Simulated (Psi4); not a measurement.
**CH2FI (fluoroiodomethane) at revPBE/def2-SVP (core potential)**

Aim: the vertical ionisation energy of CH2FI (fluoroiodomethane) at revPBE/def2-SVP (core potential), from 2 runs. 

The calculation is run with Psi4 1.11.

### 1 The molecule

CH2FI has 5 atoms, charge 0, and is taken as a singlet. As SMILES, `FCI`. The shape is that of a PBE0-D4/def2-TZVP optimisation.

Bond lengths: F1–C2 1.353 Å, C2–I3 2.142 Å, C2–H4 1.088 Å, C2–H5 1.088 Å. Angles: F1–C2–I3 111.0°, F1–C2–H4 109.9°, F1–C2–H5 109.9°, I3–C2–H4 106.6°, I3–C2–H5 106.6°, H4–C2–H5 112.7°.

### 2 A single-point energy at revPBE/def2-SVP (core potential)

Input file input.inp:

```
memory 1.6 GB

molecule mol {
  0 1
  F
  C 1 R2
  I 2 R3 1 A3
  H 2 R4 1 A4 3 D4
  H 2 R5 4 A5 1 D5

  R2 = 1.353176
  R3 = 2.142191
  A3 = 111.04382
  R4 = 1.087988
  A4 = 109.94514
  D4 = 117.67977
  R5 = 1.087992
  A5 = 112.70252
  D5 = -123.03255
  symmetry c1
}

set {
  basis                def2-SVP
  puream               true
  e_convergence        1e-09
  d_convergence        1e-08
  scf_type             pk
  dft_radial_points    99
  dft_spherical_points 590
}

energy_value, wavefunction = energy('revpbe', return_wfn=True)
oeprop(wavefunction, 'QUADRUPOLE', 'DIPOLE', 'MAYER_INDICES')
```

Run with:

```console
psi4 -n 1 input.inp input.out
```

input.out:

```text
[...]
    !!!  WARNING: ECP capability is in beta. Please check occupations closely.  !!!
[...]
  Running in c1 symmetry.
[...]
  Nuclear repulsion =  119.814510045695656
[...]
  Multiplicity = 1
[...]
  Nalpha       = 21
  Nbeta        = 21
[...]
    Number of basis functions: 64
[...]
   @RKS iter   1:  -436.53085909569558   -2.64369e+00   8.88833e-03 ADIIS/DIIS
[...]
   @RKS iter  11:  -436.72207673448895   -3.86535e-12   8.86654e-09 DIIS
[...]
    Orbital Energies [Eh]
    ---------------------
    Doubly Occupied:
       1A    -24.285781     2A    -10.028934     3A     -6.607921
       4A     -4.678622     5A     -4.663111     6A     -4.662368
       7A     -1.814125     8A     -1.809687     9A     -1.809084
      10A     -1.796354    11A     -1.796346    12A     -1.109225
      13A     -0.684378    14A     -0.591036    15A     -0.467964
      16A     -0.463743    17A     -0.414372    18A     -0.316234
      19A     -0.294070    20A     -0.234913    21A     -0.227992
[...]
  @RKS Final Energy:  -436.72207673448895
   => Energetics <=
    Nuclear Repulsion Energy =            119.8145100456956555
    One-Electron Energy =                -948.0735668292171567
    Two-Electron Energy =                 430.3800782078516249
    DFT Exchange-Correlation Energy =     -38.8430981588190605
    Empirical Dispersion Energy =           0.0000000000000000
    VV10 Nonlocal Energy =                  0.0000000000000000
    Total Energy =                       -436.7220767344889509
[...]
 Multipole Moments:
 ------------------------------------------------------------------------------------
     Multipole            Electronic (a.u.)      Nuclear  (a.u.)        Total (a.u.)
 ------------------------------------------------------------------------------------
 L = 1.  Multiply by 2.5417464519 to convert [e a0] to [Debye]
 Dipole X            :          0.0000320           -0.0000304            0.0000015
 Dipole Y            :        -32.2822293           32.7901737            0.5079444
 Dipole Z            :         21.6601405          -21.3315063            0.3286342
 Magnitude           :                                                    0.6049859
 L = 2.  Multiply by 1.3450342976 to convert [e a0^2] to [Debye ang]
 Quadrupole XX       :        -34.0563187            5.8586027          -28.1977160
 Quadrupole XY       :          0.0001846           -0.0001998           -0.0000152
[...]
```

Run time: 8.4 s. Hardware: 1 thread of Intel Xeon Platinum 8488C (Sapphire Rapids), shared host; peak memory 0.7 GiB.

### 3 The doublet cation: energy and forces at U-revPBE/def2-SVP (core potential)

Input file job.json:

```json
{
  "schema_name": "qcschema_input",
  "schema_version": 1,
  "molecule": {
    "schema_name": "qcschema_molecule",
    "schema_version": 2,
    "symbols": ["F", "C", "I", "H", "H"],
    "geometry": [2.26067936, 1.3434063, -0.33164693, 0.30349002, -0.21561775, 0.19539768, -3.08459995, 1.03538094, -1.63310132, 0.69560819, -2.10137545, -0.52383208, -0.08069131, -0.20068891, 2.21513696],
    "molecular_charge": 1,
    "molecular_multiplicity": 2,
    "fix_symmetry": "c1",
    "fix_com": true,
    "fix_orientation": true
  },
  "driver": "gradient",
  "model": {
    "method": "revpbe",
    "basis": "def2-SVP"
  },
  "keywords": {
    "reference": "uks",
    "puream": true,
    "e_convergence": 1e-09,
    "d_convergence": 1e-08,
    "scf_type": "pk",
    "dft_radial_points": 99,
    "dft_spherical_points": 590,
    "maxiter": 100,
    "scf_properties": ["QUADRUPOLE", "DIPOLE", "WIBERG_LOWDIN_INDICES"]
  }
}
```

Run with:

```console
psi4 --qcschema job.json -n 1 --memory 1600MB
```

stdout (excerpt; [...] marks lines left out):

```text
[...]
    !!!  WARNING: ECP capability is in beta. Please check occupations closely.  !!!
[...]
  Running in c1 symmetry.
[...]
  Nuclear repulsion =  119.814502273818107
[...]
  Multiplicity = 2
[...]
  Nalpha       = 21
  Nbeta        = 20
[...]
    Number of basis functions: 64
[...]
   @UKS iter   1:  -436.12496839954065   -2.21248e+00   9.75804e-03 ADIIS/DIIS
[...]
   @UKS iter  14:  -436.36388105077390   -1.13687e-12   6.55644e-09 DIIS
[...]
   @S^2 Observed:                7.517840180E-01
[...]
  @UKS Final Energy:  -436.36388105077390
   => Energetics <=
    Nuclear Repulsion Energy =            119.8145022738181069
    One-Electron Energy =                -936.6777313126594890
    Two-Electron Energy =                 419.0306322681544771
    DFT Exchange-Correlation Energy =     -38.5312842800870072
    Empirical Dispersion Energy =           0.0000000000000000
    VV10 Nonlocal Energy =                  0.0000000000000000
    Total Energy =                       -436.3638810507738981
[...]
 Multipole Moments:
 ------------------------------------------------------------------------------------
     Multipole            Electronic (a.u.)      Nuclear  (a.u.)        Total (a.u.)
 ------------------------------------------------------------------------------------
 L = 1.  Multiply by 2.5417464519 to convert [e a0] to [Debye]
 Dipole X            :         52.2399801          -54.3330275           -2.0930474
 Dipole Y            :        -34.1189181           34.3794093            0.2604912
 Dipole Z            :         40.1343517          -40.9486644           -0.8143127
 Magnitude           :                                                    2.2609309
 L = 2.  Multiply by 1.3450342976 to convert [e a0^2] to [Debye ang]
 Quadrupole XX       :       -303.2592163          284.9079808          -18.3512355
 Quadrupole XY       :         50.6608035          -54.3484690           -3.6876654
[...]
  -Total Gradient:
     Atom            X                  Y                   Z
    ------   -----------------  -----------------  -----------------
       1        0.009471880354     0.007677458273    -0.002638150467
       2       -0.034321028303    -0.027504639578     0.009349933039
       3        0.014402076140    -0.002323948870     0.005694413688
       4        0.001637448678     0.019884156274     0.006472888717
       5        0.008830360315     0.002286510415    -0.018886765057
[...]
```

The result, in JSON:

```text
{
 "driver": "gradient",
 "model": {
  "method": "revpbe",
  "basis": "def2-SVP"
 },
 "success": true,
 "return_result": [0.009471880353667195, 0.00767745827273178, -0.002638150467200076, -0.03432102830277947, -0.02750463957825755, 0.00934993303864132, 0.01440207614007874, -0.002323948870187019, 0.005694413688165284, 0.0016374486784876269, 0.019884156273652337, 0.006472888717028072, 0.008830360315219138, 0.00228651041532673, -0.018886765057117394],
 "properties": {
  "calcinfo_nbasis": 64,
  "calcinfo_nmo": 64,
  "calcinfo_nalpha": 21,
  "calcinfo_nbeta": 20,
  "calcinfo_natom": 5,
  "nuclear_repulsion_energy": 119.8145022738181,
  "return_energy": -436.3638810507739,
  "return_gradient": [0.009471880353667195, 0.00767745827273178, -0.002638150467200076, -0.03432102830277947, -0.02750463957825755, 0.00934993303864132, 0.01440207614007874, -0.002323948870187019, 0.005694413688165284, 0.0016374486784876269, 0.019884156273652337, 0.006472888717028072, 0.008830360315219138, 0.00228651041532673, -0.018886765057117394],
  "scf_one_electron_energy": -936.6777313126595,
  "scf_two_electron_energy": 419.0306322681545,
  "scf_xc_energy": -38.53128428008701,
  "scf_dipole_moment": [-2.0930474175719382, 0.2604912487597417, -0.8143126846075788],
  "scf_total_energy": -436.3638810507739,
  "scf_total_gradient": [0.009471880353667195, 0.00767745827273178, -0.002638150467200076, -0.03432102830277947, -0.02750463957825755, 0.00934993303864132, 0.01440207614007874, -0.002323948870187019, 0.005694413688165284, 0.0016374486784876269, 0.019884156273652337, 0.006472888717028072, 0.008830360315219138, 0.00228651041532673, -0.018886765057117394],
  "scf_iterations": 14
 }
}
```

It took 16 s on 1 thread of Intel Xeon Platinum 8488C (Sapphire Rapids), shared host; peak memory 0.7 GiB.

### 4 Summary of results

Level: revPBE/def2-SVP (core potential).

```
                                          quantity          value
                       singlet CH2FI: total energy  -436.72208 Eh
                      singlet CH2FI: dipole moment         1.54 D
                        singlet CH2FI: HOMO energy       -6.20 eV
                        singlet CH2FI: LUMO energy       -1.69 eV
                      singlet CH2FI: HOMO–LUMO gap        4.51 eV
                      doublet cation: total energy  -436.36388 Eh
doublet cation: HOMO energy (highest over α and β)      -13.47 eV
 doublet cation: LUMO energy (lowest over α and β)      -13.19 eV
                              doublet cation: ⟨S²⟩          0.752
          doublet cation: largest force on an atom     2.312 eV/Å
vertical ionisation energy (to the doublet cation)       9.747 eV
```

**Reading.** The vertical ionisation energy comes to 9.75 eV (940 kJ/mol). −ε(HOMO) before ionisation, 6.20 eV, is 3.54 eV below this ionisation energy.
